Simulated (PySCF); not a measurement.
**SiHSeF3 (SMILES F[Si](F)(F)[SeH]): M06-2X/cc-pVTZ**

What is the vertical ionisation energy of SiHSeF3 at M06-2X/cc-pVTZ? The job is set up through a Python script.

Program for the calculation: PySCF 2.14.0.

### Step 1. Starting point

SiHSeF3: 6 atoms, total charge 0, spin state singlet. As SMILES, `F[Si](F)(F)[SeH]`. Geometry: a GFN2-xTB relaxation, a rough one for these elements and not checked as a minimum.

Bond lengths: F1–Si2 1.583 Å, Si2–F3 1.578 Å, Si2–F4 1.583 Å, Si2–Se5 2.208 Å, Se5–H6 1.443 Å. Angles: F1–Si2–F3 105.6°, F1–Si2–F4 103.2°, F1–Si2–Se5 115.5°, F3–Si2–F4 105.7°, F3–Si2–Se5 110.6°, F4–Si2–Se5 115.4°, Si2–Se5–H6 95.1°.

### Step 2. The energy at M06-2X/cc-pVTZ

Contents of calc.py:

```python
from pyscf import gto, dft

mol = gto.Mole()
mol.atom = '''
F      0.201780    -0.409930     1.678620
Si     0.183830    -0.449690     0.095950
F     -0.114710    -1.950480    -0.287830
F      1.700060    -0.203710    -0.288180
Se    -1.269790     0.901590    -0.870600
H     -0.701170     2.112210    -0.327950
'''
mol.max_memory = 1860
mol.basis = 'cc-pvtz'
mol.charge = 0
mol.verbose = 3
mol.build()

ks = dft.RKS(mol, xc='m06-2x')
ks.conv_tol = 1e-10
ks.grids.level = 4
ks.kernel()
if not ks.converged:
    ks = ks.newton().run(ks.mo_coeff, ks.mo_occ)

e_final = ks.e_tot
print('E = %.10f Eh' % e_final)
```

On the command line:

```sh
$ OMP_NUM_THREADS=1 python calc.py
```

The log of the run:

```text
converged SCF energy = -2991.4997615411
E = -2991.4997615411 Eh
```

Wall time 66 s (1 thread of Intel Xeon Platinum 8375C at 2.90GHz (Ice Lake), shared host); peak memory 1.7 GiB.

### Step 3. The doublet cation at the same level

Contents of job.py:

```python
from pyscf import gto, dft

molecule = gto.M(
    atom=[
    ('F', (0.201780, -0.409930, 1.678620)),
    ('Si', (0.183830, -0.449690, 0.095950)),
    ('F', (-0.114710, -1.950480, -0.287830)),
    ('F', (1.700060, -0.203710, -0.288180)),
    ('Se', (-1.269790, 0.901590, -0.870600)),
    ('H', (-0.701170, 2.112210, -0.327950)),
],
    max_memory=1860,
    verbose=3,
    charge=1,
    basis='cc-pvtz',
    spin=1,
)

mf = dft.UKS(molecule, xc='m06-2x')
mf.grids.level = 4
mf.conv_tol = 1e-10
mf.kernel()
if not mf.converged:
    mf = mf.newton().run(mf.mo_coeff, mf.mo_occ)

e_final = mf.e_tot
print(f'total energy: {e_final:.8f} hartree')
```

On the command line:

```sh
$ OMP_NUM_THREADS=1 python job.py
```

The log of the run:

```text
WARN: HOMO -0.308771769639307 >= LUMO -0.308771769639304

converged SCF energy = -2991.10777082541  <S^2> = 0.75521256  2S+1 = 2.0052058
total energy: -2991.10777083 hartree
```

It took 2 min on 1 thread of Intel Xeon Platinum 8375C at 2.90GHz (Ice Lake), shared host; peak memory 1.7 GiB.

### Step 4. Results

At M06-2X/cc-pVTZ:

| quantity | value |
| --- | --- |
| singlet SiHSeF3: total energy | -2991.49976 Eh |
| singlet SiHSeF3: dipole moment | 2.28 D |
| singlet SiHSeF3: HOMO energy | -9.39 eV |
| singlet SiHSeF3: LUMO energy | 0.26 eV |
| singlet SiHSeF3: HOMO–LUMO gap | 9.65 eV |
| doublet cation: total energy | -2991.10777 Eh |
| doublet cation: HOMO energy (highest over α and β) | -18.37 eV |
| doublet cation: LUMO energy (lowest over α and β) | -11.89 eV |
| doublet cation: ⟨S²⟩ | 0.755 |
| vertical ionisation energy (to the doublet cation) | 10.667 eV |

What this shows: Removing an electron at fixed nuclei costs 10.67 eV (1029 kJ/mol). The negative HOMO energy of the first species, 9.39 eV, lies 1.27 eV below that difference.
